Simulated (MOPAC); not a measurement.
# GeNH3F2 (SMILES [NH2][GeH]([F])[F]): AM1

Aim: the electrostatic solvation energy at fixed shape (COSMO, benzene) of GeNH3F2 at AM1, from 2 runs. 

Program for the calculation: MOPAC 23.2.5.

3 further runs of the same task are left out: 1 that didn't finish, 2 set aside as unsound or not needed.

### 1 The structure to begin with

The species is GeNH3F2 (7 atoms), meant as a singlet with charge 0. SMILES: `[NH2][GeH]([F])[F]`. The shape comes from GFN2-xTB, which is rough for such elements, and wasn't checked as a minimum. This is one conformer, not always the lowest.

Bond lengths: N1–Ge2 1.785 Å, Ge2–F3 1.719 Å, Ge2–F4 1.743 Å, N1–H5 1.012 Å, N1–H6 1.009 Å, Ge2–H7 1.482 Å. Angles: N1–Ge2–F3 105.4°, N1–Ge2–F4 112.5°, F3–Ge2–F4 102.8°, N1–Ge2–H7 119.7°, F3–Ge2–H7 108.8°, F4–Ge2–H7 106.3°, Ge2–N1–H5 116.1°, Ge2–N1–H6 118.8°, H5–N1–H6 109.9°.

### 2 Energy and forces at AM1

The input, calc.mop:

```
AM1 DISP GRADIENTS BONDS 1SCF AUX(PRECISION=6) THREADS=1
gradient of F2GeH3N

N -0.605590 1 0.994430 1 -0.022090 1
Ge 0.497800 1 -0.405170 1 -0.125790 1
F 1.176900 1 -0.567460 1 1.445450 1
F -0.352470 1 -1.912330 1 -0.337200 1
H -0.995410 1 1.186720 1 0.891430 1
H -1.315750 1 1.105980 1 -0.729580 1
H 1.594520 1 -0.402170 1 -1.122220 1
```

Run with:

```sh
$ mopac calc.mop
```

calc.out, shortened:

```text
MOPAC v23.2.5
AM1 CALCULATION RESULTS
[...]
           Empirical Formula: H3 N Ge F2  =     7 atoms
      MOLECULAR POINT GROUP   :   C1
[...]
     SCF FIELD WAS ACHIEVED
[...]
                              SUM =       -140.98509 KCAL/MOL = FINAL HEAT OF FORMATION
          TOTAL ENERGY            =      -1303.19796 EV
          ELECTRONIC ENERGY       =      -2834.59588 EV
          CORE-CORE REPULSION     =       1531.39792 EV
          COSMO AREA              =        102.85 SQUARE ANGSTROMS
          COSMO VOLUME            =         89.31 CUBIC ANGSTROMS
          GRADIENT NORM           =         85.19581          =       32.20099 PER ATOM
          IONIZATION POTENTIAL    =         10.731073 EV
          HOMO LUMO ENERGIES (EV) =        -10.731  0.466
          NO. OF FILLED LEVELS    =         13
          MOLECULAR WEIGHT        =        127.6172         POINT GROUP:  C1
[...]
                             CARTESIAN COORDINATES
   1    N       -0.605590000     0.994430000    -0.022090000
   2   Ge        0.497800000    -0.405170000    -0.125790000
   3    F        1.176900000    -0.567460000     1.445450000
   4    F       -0.352470000    -1.912330000    -0.337200000
   5    H       -0.995410000     1.186720000     0.891430000
   6    H       -1.315750000     1.105980000    -0.729580000
   7    H        1.594520000    -0.402170000    -1.122220000
           Empirical Formula: H3 N Ge F2  =     7 atoms
      MOLECULAR POINT GROUP   :   C1
[...]
              NET ATOMIC CHARGES AND DIPOLE CONTRIBUTIONS
  ATOM NO.   TYPE          CHARGE      No. of ELECS.   s-Pop       p-Pop
    1          N          -0.746059        5.7461     1.57231     4.17375
    2         Ge           1.613289        2.3867     0.68836     1.69835
    3          F          -0.498440        7.4984     1.90728     5.59116
    4          F          -0.512632        7.5126     1.91346     5.59917
    5          H           0.176085        0.8239     0.82391
    6          H           0.174924        0.8251     0.82508
    7          H          -0.207167        1.2072     1.20717
 DIPOLE           X         Y         Z       TOTAL
 POINT-CHG.     0.544     1.697    -2.268     2.885
 HYBRID        -1.273    -0.331     0.762     1.520
 SUM           -0.729     1.366    -1.506     2.160
[...]
 * JOB ENDED NORMALLY *
[...]
```

Run time: 0.04 s. Hardware: 1 thread of Arm Neoverse N1, shared host.

### 3 Energy and one-electron properties at AM1 (COSMO benzene)

The input, mol.xyz:

```xyz
7
F2GeH3N
N     -0.605590     0.994430    -0.022090
Ge     0.497800    -0.405170    -0.125790
F      1.176900    -0.567460     1.445450
F     -0.352470    -1.912330    -0.337200
H     -0.995410     1.186720     0.891430
H     -1.315750     1.105980    -0.729580
H      1.594520    -0.402170    -1.122220
```

The input, run.mop:

```
1SCF PL EPS=2.27 ITRY=70 SHIFT=100 ESP AM1 AUX(PRECISION=6) THREADS=1
F2GeH3N

N  -0.60559 1  0.99443 1 -0.02209 1
Ge  0.49780 1 -0.40517 1 -0.12579 1
F   1.17690 1 -0.56746 1  1.44545 1
F  -0.35247 1 -1.91233 1 -0.33720 1
H  -0.99541 1  1.18672 1  0.89143 1
H  -1.31575 1  1.10598 1 -0.72958 1
H   1.59452 1 -0.40217 1 -1.12222 1
```

Run with:

```sh
$ obabel mol.xyz -omop -xk "1SCF PL EPS=2.27 ITRY=70 SHIFT=100 ESP AM1 AUX(PRECISION=6) THREADS=1" -O run.mop
$ mopac run.mop
```

run.out, shortened:

```text
MOPAC v23.2.5
AM1 CALCULATION RESULTS
[...]
           Empirical Formula: H3 N Ge F2  =     7 atoms
      MOLECULAR POINT GROUP   :   C1
[...]
     SCF FIELD WAS ACHIEVED
[...]
          FINAL HEAT OF FORMATION =       -145.06001 KCAL/MOL =    -606.93109 KJ/MOL
          VAN DER WAALS AREA      =        102.85 SQUARE ANGSTROMS
          DIELECTRIC ENERGY       =         -0.18101 EV
          COSMO AREA              =        102.85 SQUARE ANGSTROMS
          COSMO VOLUME            =         89.31 CUBIC ANGSTROMS
          IONIZATION POTENTIAL    =         10.595260 EV
          HOMO LUMO ENERGIES (EV) =        -10.595  0.668
          NO. OF FILLED LEVELS    =         13
          MOLECULAR WEIGHT        =        127.6172         POINT GROUP:  C1
[...]
                             CARTESIAN COORDINATES
   1    N       -0.605590000     0.994430000    -0.022090000
   2   Ge        0.497800000    -0.405170000    -0.125790000
   3    F        1.176900000    -0.567460000     1.445450000
   4    F       -0.352470000    -1.912330000    -0.337200000
   5    H       -0.995410000     1.186720000     0.891430000
   6    H       -1.315750000     1.105980000    -0.729580000
   7    H        1.594520000    -0.402170000    -1.122220000
           Empirical Formula: H3 N Ge F2  =     7 atoms
      MOLECULAR POINT GROUP   :   C1
[...]
              NET ATOMIC CHARGES AND DIPOLE CONTRIBUTIONS
  ATOM NO.   TYPE          CHARGE      No. of ELECS.   s-Pop       p-Pop
    1          N          -0.758702        5.7587     1.57392     4.18479
    2         Ge           1.641709        2.3583     0.68707     1.67122
    3          F          -0.512698        7.5127     1.90680     5.60590
    4          F          -0.526118        7.5261     1.91292     5.61320
    5          H           0.181062        0.8189     0.81894
    6          H           0.182711        0.8173     0.81729
    7          H          -0.207965        1.2080     1.20796
 DIPOLE           X         Y         Z       TOTAL
 POINT-CHG.     0.512     1.816    -2.363     3.023
 HYBRID        -1.284    -0.358     0.769     1.540
 SUM           -0.773     1.457    -1.593     2.293
[...]
 *     Error and normal termination messages reported in this calculation     *
 *                                                                            *
[...]
 * JOB ENDED NORMALLY                                                         *
[...]
```

It took 0.04 s on 1 thread of Arm Neoverse N1, shared host.

Atomic charges (e):

| atom | program's own |
| --- | --- |
| N1 | -0.759 |
| Ge2 | +1.642 |
| F3 | -0.513 |
| F4 | -0.526 |
| H5 | +0.181 |
| H6 | +0.183 |
| H7 | -0.208 |

### 4 Outcome

At AM1:

| quantity | value |
| --- | --- |
| gas phase: total energy | -47.89164 Eh |
| gas phase: dipole moment | 2.16 D |
| gas phase: HOMO energy | -10.73 eV |
| gas phase: LUMO energy | 0.47 eV |
| gas phase: HOMO–LUMO gap | 11.20 eV |
| gas phase: heat of formation at this unrelaxed shape | -141.0 kcal/mol |
| gas phase: largest force on an atom | 2.393 eV/Å |
| COSMO, benzene: dipole moment | 2.29 D |
| COSMO, benzene: HOMO energy | -10.60 eV |
| COSMO, benzene: LUMO energy | 0.67 eV |
| COSMO, benzene: HOMO–LUMO gap | 11.26 eV |
| COSMO, benzene: heat of formation | -145.1 kcal/mol |
| energy change from gas to solvent at fixed shape | -0.177 eV |

What this shows: The solvent model (COSMO, benzene) lowers the energy by 0.18 eV (−17.0 kJ/mol) at the same shape. It holds the electrostatic part alone, without cavity or dispersion terms. The largest force (gas phase) is 2.39 eV/Å: the shape isn't a stationary point for this species at this level.
